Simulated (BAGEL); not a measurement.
# UHF/aug-cc-pVDZ (density fitting with qzvpp-jkfit) run of GeNH3 (SMILES [N][GeH3])

What is the energy change on altering one bond length of GeNH3 at UHF/aug-cc-pVDZ (density fitting with qzvpp-jkfit)? 

The calculation is run with BAGEL 1.2.2.

6 further runs of the same task are left out: 6 that didn't finish.

**1. The structure to begin with**

GeNH3: 5 atoms, total charge 0, spin state triplet. As SMILES, `[N][GeH3]`. The shape comes from GFN2-xTB, which is rough for such elements, and wasn't checked as a minimum.

Bond lengths: N1–Ge2 1.735 Å, Ge2–H3 1.504 Å, Ge2–H4 1.504 Å, Ge2–H5 1.504 Å. Angles: N1–Ge2–H3 111.9°, N1–Ge2–H4 111.9°, N1–Ge2–H5 111.9°, H3–Ge2–H4 106.9°, H3–Ge2–H5 106.9°, H4–Ge2–H5 106.9°.

**2. The energy at UHF/aug-cc-pVDZ (density fitting with qzvpp-jkfit)**

Input file calc.json:

```json
{ "bagel" : [

{
  "title" : "molecule",
  "basis" : "aug-cc-pvdz.json",
  "df_basis" : "qzvpp-jkfit",
  "angstrom" : true,
  "geometry" : [
    { "atom" : "N", "xyz" : [      -0.957900,       0.020900,       1.433700 ] },
    { "atom" : "Ge", "xyz" : [       0.005750,      -0.000130,      -0.008750 ] },
    { "atom" : "H", "xyz" : [      -0.726050,       0.592710,      -1.180850 ] },
    { "atom" : "H", "xyz" : [       0.400050,      -1.397520,      -0.399400 ] },
    { "atom" : "H", "xyz" : [       1.278160,       0.784040,       0.155290 ] }
  ]
},

{ "title" : "uhf", "charge" : 0, "nopen" : 2 },

{ "title" : "print", "file" : "orbitals.molden", "orbitals" : true }

]}
```

The basis set aug-cc-pVDZ is read from a file made from the Basis Set Exchange's data (not shown).

Launch:

```
$ BAGEL_NUM_THREADS=1 BAGEL calc.json > calc.out
```

What it wrote:

```text
* using 1 threads per process

  ===============================================================
  ===============================================================

  *** Geometry ***

  { "atom" : "N", "xyz" : [     -1.810169,      0.039495,      2.709300 ] },
  { "atom" : "Ge", "xyz" : [      0.010866,     -0.000246,     -0.016535 ] },
  { "atom" : "H", "xyz" : [     -1.372036,      1.120060,     -2.231483 ] },
  { "atom" : "H", "xyz" : [      0.755985,     -2.640930,     -0.754757 ] },
  { "atom" : "H", "xyz" : [      2.415372,      1.481621,      0.293456 ] },

  Number of auxiliary basis functions:      397

  Since a DF basis is specified, we compute 2- and 3-index integrals:
    o Being stored without compression. Storage requirement is 0.023 GB

  Number of basis functions:       86
  Number of electrons      :       42

    * METHOD: MOLECULE                             0.14

  *** Open-shell HF ***

  === Nuclear Repulsion ===
   106.9059123773

      * DIIS with orbital gradients will be used.

  === UHF iteration (aug-cc-pvdz.json) ===
      0      -2130.82264278          0.06116920           0.08
      1      -2130.82499936          0.06886456           0.08
      2      -2130.56040492          0.07431167           0.08
      3      -2131.39807223          0.01099641           0.08
      4      -2131.44230750          0.00339985           0.08
      5      -2131.44863684          0.00105184           0.08
      6      -2131.44938295          0.00026174           0.08
      7      -2131.44961869          0.00006453           0.08
      8      -2131.44968014          0.00003017           0.08
      9      -2131.44970752          0.00001634           0.08
     10      -2131.44971661          0.00000389           0.08
     11      -2131.44971672          0.00000125           0.08
     12      -2131.44971674          0.00000047           0.08
     13      -2131.44971675          0.00000010           0.08
     14      -2131.44971675          0.00000004           0.08
     15      -2131.44971675          0.00000002           0.08
     16      -2131.44971675          0.00000001           0.08
     17      -2131.44971675          0.00000001           0.08
    * SCF iteration converged.

    * S^2 (UHF) is 2.0183

    * Permanent dipole moment:
           (   -0.296554,     0.006475,     0.444207) a.u.

    * METHOD: UHF                                  1.52

    * METHOD: PRINT                                0.01

  ===============================================================
```

Run time: 1.9 s. Hardware: 1 thread of Arm Neoverse V2, shared host; peak memory 0.099 GiB.

**3. The distorted shape**

Input file calc.json:

```json
{ "bagel": [

{
  "title": "molecule",
  "basis": "aug-cc-pvdz.json",
  "df_basis": "qzvpp-jkfit",
  "angstrom": true,
  "geometry": [
    { "atom": "N", "xyz": [   -0.591999,   -0.275521,    2.019752 ] },
    { "atom": "Ge", "xyz": [    0.371651,   -0.296551,    0.577302 ] },
    { "atom": "H", "xyz": [   -0.726050,    0.592710,   -1.180850 ] },
    { "atom": "H", "xyz": [    0.765951,   -1.693941,    0.186652 ] },
    { "atom": "H", "xyz": [    1.644061,    0.487619,    0.741342 ] }
  ]
},
{
  "title": "uhf",
  "nopen": 2
},
{
  "title": "print",
  "file": "orbitals.molden",
  "orbitals": true
}

]}
```

The basis set aug-cc-pVDZ is read from a file made from the Basis Set Exchange's data (not shown).

Launch:

```
$ BAGEL_NUM_THREADS=1 BAGEL calc.json > calc.out
```

What it wrote:

```text
* using 1 threads per process

  ===============================================================
  ===============================================================

  *** Geometry ***

  { "atom" : "N", "xyz" : [     -1.118716,     -0.520659,      3.816778 ] },
  { "atom" : "Ge", "xyz" : [      0.702319,     -0.560400,      1.090943 ] },
  { "atom" : "H", "xyz" : [     -1.372036,      1.120060,     -2.231483 ] },
  { "atom" : "H", "xyz" : [      1.447438,     -3.201085,      0.352721 ] },
  { "atom" : "H", "xyz" : [      3.106825,      0.921466,      1.400933 ] },

  Number of auxiliary basis functions:      397

  Since a DF basis is specified, we compute 2- and 3-index integrals:
    o Being stored without compression. Storage requirement is 0.023 GB

  Number of basis functions:       86
  Number of electrons      :       42

    * METHOD: MOLECULE                             0.14

  *** Open-shell HF ***

  === Nuclear Repulsion ===
   102.7976699859

      * DIIS with orbital gradients will be used.

  === UHF iteration (aug-cc-pvdz.json) ===
      0      -2130.60605177          0.06657866           0.08
      1      -2129.34849093          0.12517503           0.08
      2      -2127.72578650          0.12118755           0.08
      3      -2130.82572980          0.05687567           0.08
      4      -2131.28409911          0.01641748           0.08
      5      -2131.36434198          0.00370817           0.08
      6      -2131.37841997          0.00130975           0.08
      7      -2131.38148868          0.00062037           0.08
      8      -2131.38247060          0.00048270           0.08
      9      -2131.38312554          0.00041119           0.08
     10      -2131.38430447          0.00023035           0.08
     11      -2131.38454825          0.00008724           0.08
     12      -2131.38456162          0.00002259           0.08
     13      -2131.38456345          0.00001231           0.08
     14      -2131.38456440          0.00000813           0.08
     15      -2131.38456494          0.00000501           0.08
     16      -2131.38456520          0.00000261           0.08
     17      -2131.38456525          0.00000115           0.08
     18      -2131.38456526          0.00000062           0.08
     19      -2131.38456526          0.00000036           0.08
     20      -2131.38456526          0.00000020           0.08
     21      -2131.38456526          0.00000014           0.08
     22      -2131.38456526          0.00000010           0.08
     23      -2131.38456526          0.00000005           0.08
     24      -2131.38456526          0.00000002           0.08
     25      -2131.38456526          0.00000001           0.08
     26      -2131.38456526          0.00000001           0.08
    * SCF iteration converged.

    * S^2 (UHF) is 2.2916

    * Permanent dipole moment:
           (   -0.518063,     0.143782,     0.254794) a.u.

    * METHOD: UHF                                  2.19

    * METHOD: PRINT                                0.01

  ===============================================================
```

Wall time 2.5 s (1 thread of Arm Neoverse V2, shared host); peak memory 0.1 GiB.

**4. Results**

At UHF/aug-cc-pVDZ (density fitting with qzvpp-jkfit):

| quantity | value |
| --- | --- |
| first shape: total energy | -2131.44972 Eh |
| first shape: dipole moment | 1.36 D |
| first shape: ⟨S²⟩ | 2.018 |
| distorted shape: total energy | -2131.38457 Eh |
| distorted shape: dipole moment | 1.51 D |
| distorted shape: ⟨S²⟩ | 2.292 |
| energy change with the Ge2–H3 bond stretched from 1.504 to 2.255 Å | 1.773 eV |

In words: With the Ge2–H3 bond stretched from 1.504 to 2.255 Å the energy rises by 1.77 eV (171 kJ/mol). The first shape isn't relaxed at this level, so the change isn't measured from a minimum. ⟨S²⟩ (distorted shape) is 2.29 where a pure triplet has 2.00: the reference is spin-contaminated.
